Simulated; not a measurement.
**C2H5NO (N-methylformamide) at wB97X/cc-pVDZ**

Aim: the electronic atomisation energy of C2H5NO (N-methylformamide) at wB97X/cc-pVDZ, from 5 runs. 

The results are computed with an electronic-structure code.

55 further runs of the same task are left out: 55 set aside as unsound or not needed.

### Step 1. The structure to begin with

C2H5NO has 9 atoms, charge 0, and is taken as a singlet. As SMILES, `CNC=O`. Geometry: relaxed at PBE0-D4/def2-TZVP. This is one conformer, not always the lowest.

Bond lengths: C1–N2 1.441 Å, N2–C3 1.351 Å, C3–O4 1.209 Å, C1–H5 1.093 Å, C1–H6 1.093 Å, C1–H7 1.089 Å, N2–H8 1.005 Å, C3–H9 1.106 Å. Some angles: C1–N2–C3 122.9°, N2–C3–O4 125.5°, C1–N2–H8 119.4°, C3–N2–H8 117.6°, N2–C1–H5 111.3°, N2–C1–H6 111.3°, N2–C1–H7 107.5°, N2–C3–H9 112.0°, O4–C3–H9 122.5°, H5–C1–H6 108.9°.

### Step 2. The energy at wB97X/cc-pVDZ

The input, job.yaml:

```yaml
crystal:
  periodic: [false, false, false]
  atoms:
    - {symbol: C, position_ang: [-0.320000, 0.595900, -0.882400]}
    - {symbol: "N", position_ang: [-0.338700, -0.404500, 0.154300]}
    - {symbol: C, position_ang: [0.657300, -0.546900, 1.055200]}
    - {symbol: O, position_ang: [1.660900, 0.125800, 1.103700]}
    - {symbol: H, position_ang: [-0.361800, 0.139400, -1.874400]}
    - {symbol: H, position_ang: [-1.155500, 1.292800, -0.777800]}
    - {symbol: H, position_ang: [0.613100, 1.148900, -0.787900]}
    - {symbol: H, position_ang: [-1.123200, -1.028900, 0.223800]}
    - {symbol: H, position_ang: [0.456500, -1.368700, 1.768300]}
basis:
  gaussian: {orbitals: cc-pVDZ}
hamiltonian: {xc: {name: wB97X}}
accuracy: high
output: {orbitals: {seedname: orbitals}}
```

On the command line:

```
$ dft run job.yaml --threads 1 --pin off --max-ram 3480MiB --events-out events.jsonl --progress --plain --runs-dir runs
```

Output:

```text
Warning: RAYON_NUM_THREADS=1 ignored (pool sized by the plan → 1); use --threads N
Functional definition: wB97X
  name "wB97X"
  parameter omega = 0.3/bohr
  parameter cx = 0.157706
  parameter cx1 = 0.726479
  parameter cx2 = 1.04760
  parameter cx3 = -5.70635
  parameter cx4 = 13.2794
  parameter css1 = -4.33879
  parameter css2 = 18.2308
  parameter css3 = -31.7430
  parameter css4 = 17.2901
  parameter cos1 = 2.37031
  parameter cos2 = -11.3995
  parameter cos3 = 6.58405
  parameter cos4 = -3.78132
  exchange = spin_sum(e_x_unif_sr(omega)*poly(b97_u_x, 1 - cx, cx1, cx2, cx3, cx4)) + cx*exact_x_sr(omega)
      + exact_x_lr(omega)
  correlation = spin_sum(e_c_pw_same_spin*poly(b97_u_same, 1, css1, css2, css3, css4))
      + integral(e_c_pw_opposite_spin*poly(b97_u_opposite, 1, cos1, cos2, cos3, cos4))
1935 factors; integrals over basis functions are off by at most 3.5e-9 eV
321 factors; integrals over basis functions are off by at most 2.2e-9 eV
mean field evaluation 1: about -5687.4929 eV, gradient 4.6e1 eV
mean field evaluation 2: about -5686.8501 eV, gradient 5.3e1 eV
mean field evaluation 4: about -5691.4714 eV, gradient 2.5e0 eV
mean field evaluation 8: about -5691.4823 eV, gradient 1.6e-1 eV
mean field evaluation 16: about -5691.4825 eV, gradient 2.9e-5 eV
mean field -5691.48245644 eV, -209.1581224488 hartree, gradient 6.3e-8 eV, S^2 0.000000; 0 other end points of the search recorded, 0 dependent functions left out
reference -5691.48245393 eV, -209.1581223567 hartree; 16, 16 occupied and 65, 65 virtual orbitals, 1935 factors
Total energy: -5691.48245393 eV, -209.1581223567 hartree
```

Wall time 20 s (1 thread of Arm Neoverse V2, shared host); peak memory 0.41 GiB.

### Step 3. The C atom

The input, job.yaml:

```yaml
crystal:
  periodic: [false, false, false]
  atoms:
    - {symbol: C, position_ang: [0.000000, 0.000000, 0.000000]}
basis:
  gaussian:
    orbitals: cc-pVDZ
magnetization:
  spin_polarized: true
  initial_magnetization: 2
hamiltonian:
  xc: {name: wB97X}
accuracy: high
```

On the command line:

```
$ dft run job.yaml --threads 1 --pin off --max-ram 3480MiB --events-out events.jsonl --progress --plain --runs-dir runs
```

Output, shortened:

```text
Warning: RAYON_NUM_THREADS=1 ignored (pool sized by the plan → 1); use --threads N
[... 2 set-up lines as earlier in the session ...]
[...]
      + exact_x_lr(omega)
[...]
      + integral(e_c_pw_opposite_spin*poly(b97_u_opposite, 1, cos1, cos2, cos3, cos4))
96 factors; integrals over basis functions are off by at most 1.3e-9 eV
60 factors; integrals over basis functions are off by at most 6.3e-10 eV
[...]
mean field -1029.66728614 eV, -37.8395748320 hartree, gradient 1.1e-8 eV, S^2 2.004167; 0 other end points of the search recorded, 0 dependent functions left out
reference -1029.66728593 eV, -37.8395748245 hartree; 4, 2 occupied and 10, 12 virtual orbitals, 96 factors
Total energy: -1029.66728593 eV, -37.8395748245 hartree
```

Run time: 1 s. Hardware: 1 thread of Arm Neoverse V2, shared host; peak memory 0.13 GiB.

### Step 4. The H atom

The input, in.yaml:

```yaml
crystal:
  periodic: [false, false, false]
  atoms:
    - {symbol: H, position_ang: [0.000000, 0.000000, 0.000000]}
basis:
  gaussian:
    orbitals: cc-pVDZ
magnetization:
  spin_polarized: true
  initial_magnetization: 1
hamiltonian:
  xc: {name: wB97X}
accuracy: high
```

Run the same way, it converges to -0.50060 Eh (log not shown).

### Step 5. The N atom

The input, run.yaml:

```yaml
basis:
  gaussian:
    orbitals: cc-pVDZ
crystal:
  periodic: [false, false, false]
  atoms:
    - symbol: N
      position_ang: [0.000000, 0.000000, 0.000000]
total_charge: 0
magnetization:
  spin_polarized: true
  initial_magnetization: 3
hamiltonian:
  xc: {name: wB97X}
accuracy: high
```

Run the same way, it converges to -54.57789 Eh (log not shown).

### Step 6. The O atom, same level

The input, run.yaml:

```yaml
crystal:
  periodic: [false, false, false]
  atoms:
    - {symbol: O, position_ang: [0.000000, 0.000000, 0.000000]}
basis:
  gaussian:
    orbitals: cc-pVDZ
magnetization:
  spin_polarized: true
  initial_magnetization: 2
hamiltonian:
  xc: {name: wB97X}
accuracy: high
```

Run the same way, it converges to -75.05025 Eh (log not shown).

### Step 7. What came out

Level: wB97X/cc-pVDZ.

| quantity | value |
| --- | --- |
| molecule: total energy | -209.15812 Eh |
| molecule: HOMO energy | -9.58 eV |
| molecule: LUMO energy | 3.57 eV |
| molecule: HOMO–LUMO gap | 13.15 eV |
| C atom: total energy | -37.83957 Eh |
| C atom: ⟨S²⟩ | 2.004 |
| H atom: total energy | -0.50060 Eh |
| H atom: ⟨S²⟩ | 0.750 |
| N atom: total energy | -54.57789 Eh |
| N atom: ⟨S²⟩ | 3.754 |
| O atom: total energy | -75.05025 Eh |
| O atom: ⟨S²⟩ | 2.003 |
| electronic atomisation energy | 36.676 eV |

Taking the molecule apart into free atoms costs 36.68 eV (846 kcal/mol), before zero-point energy and without spin-orbit coupling.
